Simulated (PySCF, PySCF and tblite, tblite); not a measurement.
**C5H7N3O: a path driven as rotation about a bond, and NMR exchange**

How fast is rotation about a bond in C5H7N3O (`[H]/N=C(/CC)c1ncno1`), and when do the exchanging lines merge?

Computed with tblite 0.8.0 (tight binding) and PySCF 2.14.0 (DFT, with response routines of our own); each step states its level. Atoms count from 0 throughout.

## 1. The starting structure

16 atoms, charge 0, multiplicity 1; geometry from: force field or distance geometry start.

Bonds of the start (Å): C0–C1 1.52, C0–H10 1.09, C0–H11 1.10, C0–H9 1.11, C1–C2 1.52, C1–H12 1.11, C1–H13 1.08, C2–C4 1.43, C2–N3 1.32, C4–N5 1.32, C4–O8 1.36, C6–H15 1.08, C6–N7 1.34, N3–H14 1.03, N5–C6 1.37, N7–O8 1.40.

## 2. GFN2-xTB relaxation, start minimum

What the job is given:

```
{"job": {"xc": "GFN2-xTB", "basis": "xTB", "kind": "relax"}, "charge": 0, "multiplicity": 1}
C     -2.062500    -0.930400    -0.120600
C     -1.525500     0.476800     0.078900
C     -0.252000     0.674100    -0.719900
N     -0.352300     1.218800    -1.913800
C      1.008900     0.257800    -0.177900
N      2.170800     0.373700    -0.791400
C      3.020800    -0.163800     0.135400
N      2.447300    -0.596400     1.266600
O      1.093700    -0.320000     1.049900
H     -3.001800    -1.061900     0.451600
H     -1.359400    -1.690100     0.209000
H     -2.290400    -1.114700    -1.175800
H     -1.319500     0.647800     1.159900
H     -2.263600     1.209500    -0.227900
H      0.591500     1.275600    -2.312800
H      4.086400    -0.247900     0.008300
```

On the command line:

```bash
$ OMP_NUM_THREADS=1 python ens_run.py task.json out
```

The driver reads the study from task.json and runs its stages one after another.

What it wrote:

```text
step      E/eV     max force
  0    -735.82482    3.393
  1    -736.04039    2.620
  2    -736.08854    0.823
  3    -736.09530    0.263
  4    -736.09784    0.169
  5    -736.10078    0.181
  6    -736.10283    0.155
  7    -736.10415    0.112
  8    -736.10522    0.116
  9    -736.10581    0.069
 10    -736.10619    0.042
 11    -736.10649    0.044
 12    -736.10681    0.062
 13    -736.10717    0.063
 14    -736.10758    0.062
 15    -736.10796    0.065
 16    -736.10828    0.056
 17    -736.10859    0.060
 18    -736.10897    0.069
 19    -736.10948    0.066
 20    -736.10998    0.057
 21    -736.11030    0.044
 22    -736.11045    0.032
 23    -736.11056    0.038
 24    -736.11071    0.053
 25    -736.11095    0.067
 26    -736.11128    0.067
 27    -736.11163    0.046
 28    -736.11189    0.031
 29    -736.11208    0.030
 30    -736.11228    0.040
 31    -736.11248    0.037
 32    -736.11265    0.030
 33    -736.11276    0.025
 34    -736.11283    0.025
 35    -736.11294    0.027
 36    -736.11314    0.037
 37    -736.11346    0.054
 38    -736.11390    0.062
 39    -736.11438    0.046
 40    -736.11481    0.042
 41    -736.11517    0.041
 42    -736.11551    0.049
 43    -736.11586    0.048
 44    -736.11618    0.041
 45    -736.11646    0.040
 46    -736.11665    0.030
 47    -736.11678    0.031
 48    -736.11689    0.026
 49    -736.11702    0.032
 50    -736.11715    0.028
 51    -736.11729    0.028
 52    -736.11742    0.030
 53    -736.11757    0.033
 54    -736.11774    0.040
 55    -736.11790    0.030
 56    -736.11802    0.024
 57    -736.11813    0.024
 58    -736.11824    0.033
 59    -736.11837    0.032
 60    -736.11846    0.019
 61    -736.11852    0.017
 62    -736.11856    0.018
 63    -736.11863    0.024
 64    -736.11873    0.037
 65    -736.11888    0.048
 66    -736.11905    0.048
 67    -736.11920    0.029
 68    -736.11930    0.027
 69    -736.11938    0.027
 70    -736.11944    0.022
 71    -736.11949    0.018
 72    -736.11952    0.017
 73    -736.11955    0.014
 74    -736.11957    0.015
 75    -736.11958    0.016
 76    -736.11961    0.017
 77    -736.11964    0.016
 78    -736.11968    0.016
 79    -736.11971    0.016
 80    -736.11974    0.019
 81    -736.11978    0.019
 82    -736.11983    0.020
 83    -736.11990    0.018
 84    -736.11995    0.020
 85    -736.11998    0.019
 86    -736.12001    0.016
 87    -736.12004    0.012
 88    -736.12007    0.009
 89    -736.12009    0.006
 90    -736.12010    0.005
 91    -736.12010    0.003
 92    -736.12010    0.002
```

The energy fell by 0.295 eV, and the atoms moved 0.18 Å (root mean square).

## 3. Relaxed scan, rotation

What the job is given:

```
{"job": {"xc": "GFN2-xTB", "basis": "xTB", "coordinate": [["t", [1, 2, 3, 14], 0.5], ["t", [4, 2, 3, 14], 0.5]], "kind": "drive"}, "charge": 0, "multiplicity": 1}
C     -1.929656    -0.966327    -0.046451
C     -1.542623     0.512581     0.026639
C     -0.296025     0.774241    -0.758748
N     -0.340889     1.402902    -1.849213
C      0.958716     0.249654    -0.198547
N      2.131989     0.300331    -0.772672
C      2.939074    -0.285398     0.139569
N      2.313082    -0.673278     1.211957
O      1.021111    -0.330900     1.005612
H     -2.859432    -1.129565     0.491756
H     -1.161211    -1.592915     0.399884
H     -2.070608    -1.266771    -1.082026
H     -1.380214     0.794356     1.068949
H     -2.338017     1.125656    -0.396001
H      0.556332     1.512110    -2.318051
H      3.990774    -0.417734    -0.003223
```

What it wrote:

```text
point  coordinate     E/eV
  0    -75.200     -736.05914
  1    -61.200     -735.88534
  2    -46.900     -735.61259
  3    -31.600     -735.28713
  4    -14.100     -735.14047
  5      1.000     -735.14031
  6     15.900     -735.13942
  7     33.100     -735.18449
  8     48.600     -735.49918
  9     62.900     -735.75544
 10     77.000     -735.91583
 11     90.900     -735.96788
```

The highest point is number 6, 21.2 kcal/mol above the first.

## 4. Nudged elastic band, leg 1

The job, as its differences from that of step 3:

```diff
@@ -1,2 +1,2 @@
-{"job": {"xc": "GFN2-xTB", "basis": "xTB", "coordinate": [["t", [1, 2, 3, 14], 0.5], ["t", [4, 2, 3, 14], 0.5]], "kind": "drive"}, "charge": 0, "multiplicity": 1}
+{"job": {"xc": "GFN2-xTB", "basis": "xTB", "kind": "neb"}, "charge": 0, "multiplicity": 1}
 C     -1.929656    -0.966327    -0.046451
```

What it wrote:

```text
image   E - E0 / eV
  0       0.0000
  1       0.0879
  2       0.5810
  3       0.9834
  4       0.3819
  5       0.1695
  6       0.1504
```

The highest point is number 3, 22.7 kcal/mol above the first.

## 5. Saddle search, leg 1

What the job is given:

```
{"job": {"xc": "GFN2-xTB", "basis": "xTB", "kind": "saddle"}, "charge": 0, "multiplicity": 1}
C     -1.915467    -0.948117     0.101103
C     -1.473184     0.509677     0.235427
C     -0.222686     0.749444    -0.583735
N     -0.190606     1.311497    -1.676164
C      1.026979     0.220392     0.025526
N      2.216361     0.211103    -0.512034
C      2.982165    -0.340570     0.455548
N      2.317772    -0.655549     1.529078
O      1.040107    -0.295227     1.262620
H     -2.847326    -1.108277     0.637966
H     -1.163917    -1.617871     0.511498
H     -2.071258    -1.199518    -0.945720
H     -1.273393     0.735506     1.283689
H     -2.259592     1.169549    -0.131934
H     -0.200740     1.760002    -2.545994
H      4.034784    -0.502040     0.353125
```

What it wrote:

```text
step      E/eV     max force
  0    -735.13672   0.0431
  1    -735.13763   0.0361
  2    -735.13776   0.0066
  3    -735.13778   0.0057
  4    -735.13779   0.0000
lowest wavenumbers (cm-1): -1077.3 37.1 69.0 136.1 159.6 211.2
```

Point group C1; 1 imaginary mode, 1077i cm⁻¹, carried by H14, N3. Steps downhill from it reached both ends.

At the saddle the angle C2–N3–H14 (178°) is nearly straight.

## 6. Shieldings, start: CAM-B3LYP/pcSseg-1

What the job is given:

```
{"job": {"kind": "nmr", "xc": "CAM-B3LYP", "basis": "pcSseg-1", "pop": false}, "charge": 0, "multiplicity": 1}
C     -1.929656    -0.966327    -0.046451
C     -1.542623     0.512581     0.026639
C     -0.296025     0.774241    -0.758748
N     -0.340889     1.402902    -1.849213
C      0.958716     0.249654    -0.198547
N      2.131989     0.300331    -0.772672
C      2.939074    -0.285398     0.139569
N      2.313082    -0.673278     1.211957
O      1.021111    -0.330900     1.005612
H     -2.859432    -1.129565     0.491756
H     -1.161211    -1.592915     0.399884
H     -2.070608    -1.266771    -1.082026
H     -1.380214     0.794356     1.068949
H     -2.338017     1.125656    -0.396001
H      0.556332     1.512110    -2.318051
H      3.990774    -0.417734    -0.003223
```

What it wrote:

```text
coarse grid: 14048 points
cycle   1  E = -433.7329997282  dE =  1.923e+00  |g| = 6.955e-01  |ddm| = 3.777e+00
cycle   2  E = -433.6803798585  dE =  5.262e-02  |g| = 9.071e-01  |ddm| = 1.348e+00
cycle   3  E = -433.8377498313  dE = -1.574e-01  |g| = 1.051e-01  |ddm| = 7.914e-01
cycle   4  E = -433.8396325677  dE = -1.883e-03  |g| = 5.518e-02  |ddm| = 1.086e-01
cycle   5  E = -433.8402432550  dE = -6.107e-04  |g| = 1.600e-02  |ddm| = 5.806e-02
cycle   6  E = -433.8402866062  dE = -4.335e-05  |g| = 6.085e-03  |ddm| = 1.369e-02
cycle   7  E = -433.8402938279  dE = -7.222e-06  |g| = 1.638e-03  |ddm| = 6.161e-03
final grid: 137832 points
cycle   8  E = -433.9201834723  dE = -3.237e-05  |g| = 5.458e-03  |ddm| = 1.813e-02
cycle   9  E = -433.9201805924  dE =  2.880e-06  |g| = 6.939e-03  |ddm| = 7.777e-03
cycle  10  E = -433.9201894074  dE = -8.815e-06  |g| = 1.174e-03  |ddm| = 4.240e-03
cycle  11  E = -433.9201896756  dE = -2.682e-07  |g| = 1.846e-04  |ddm| = 8.615e-04
cycle  12  E = -433.9201896826  dE = -7.077e-09  |g| = 1.084e-04  |ddm| = 2.326e-04
cycle  13  E = -433.9201896850  dE = -2.373e-09  |g| = 2.587e-05  |ddm| = 9.673e-05
cycle  14  E = -433.9201896852  dE = -1.627e-10  |g| = 7.780e-06  |ddm| = 3.026e-05
converged SCF energy = -433.9201896852

GIAO shielding tensors (ppm)
atom      isotropic    diamagn.    paramagn.     s11        s22        s33       span
  0 C      170.160     246.685     -76.525    160.407    165.537    184.536     24.129
  1 C      149.485     248.491     -99.006    134.544    141.681    172.230     37.686
  2 C       13.941     250.313    -236.372    -99.487     19.016    122.294    221.781
  3 N     -106.178     321.075    -427.253   -443.571   -108.679    233.716    677.287
  4 C        1.645     260.529    -258.884    -75.383      5.732     74.585    149.968
  5 N      -22.028     333.987    -356.015   -205.078    -84.868    223.862    428.940
  6 C       18.108     254.712    -236.604    -86.914     36.323    104.915    191.829
  7 N     -143.536     320.943    -464.479   -368.342   -115.773     53.506    421.848
  8 O      -73.151     401.980    -475.131   -225.276   -136.412    142.235    367.511
  9 H       30.285      28.325       1.960     26.423     27.095     37.338     10.915
 10 H       30.148      31.434      -1.286     24.876     30.623     34.945     10.069
 11 H       30.655      29.747       0.909     26.666     28.643     36.657      9.990
 12 H       28.661      31.342      -2.682     26.080     27.524     32.378      6.298
 13 H       28.921      29.906      -0.986     24.903     27.468     34.390      9.487
 14 H       19.227      33.760     -14.533     11.020     21.028     25.632     14.612
 15 H       23.309      29.067      -5.759     21.261     23.365     25.300      4.039
```

It took 1.9 min on 1 thread of Intel Xeon at 2.50GHz, shared host; peak memory 0.96 GiB.

In short: HOMO -9.53 eV, LUMO -1.01 eV; dipole 0.60 D.

(Continued in part 2 of 2.)
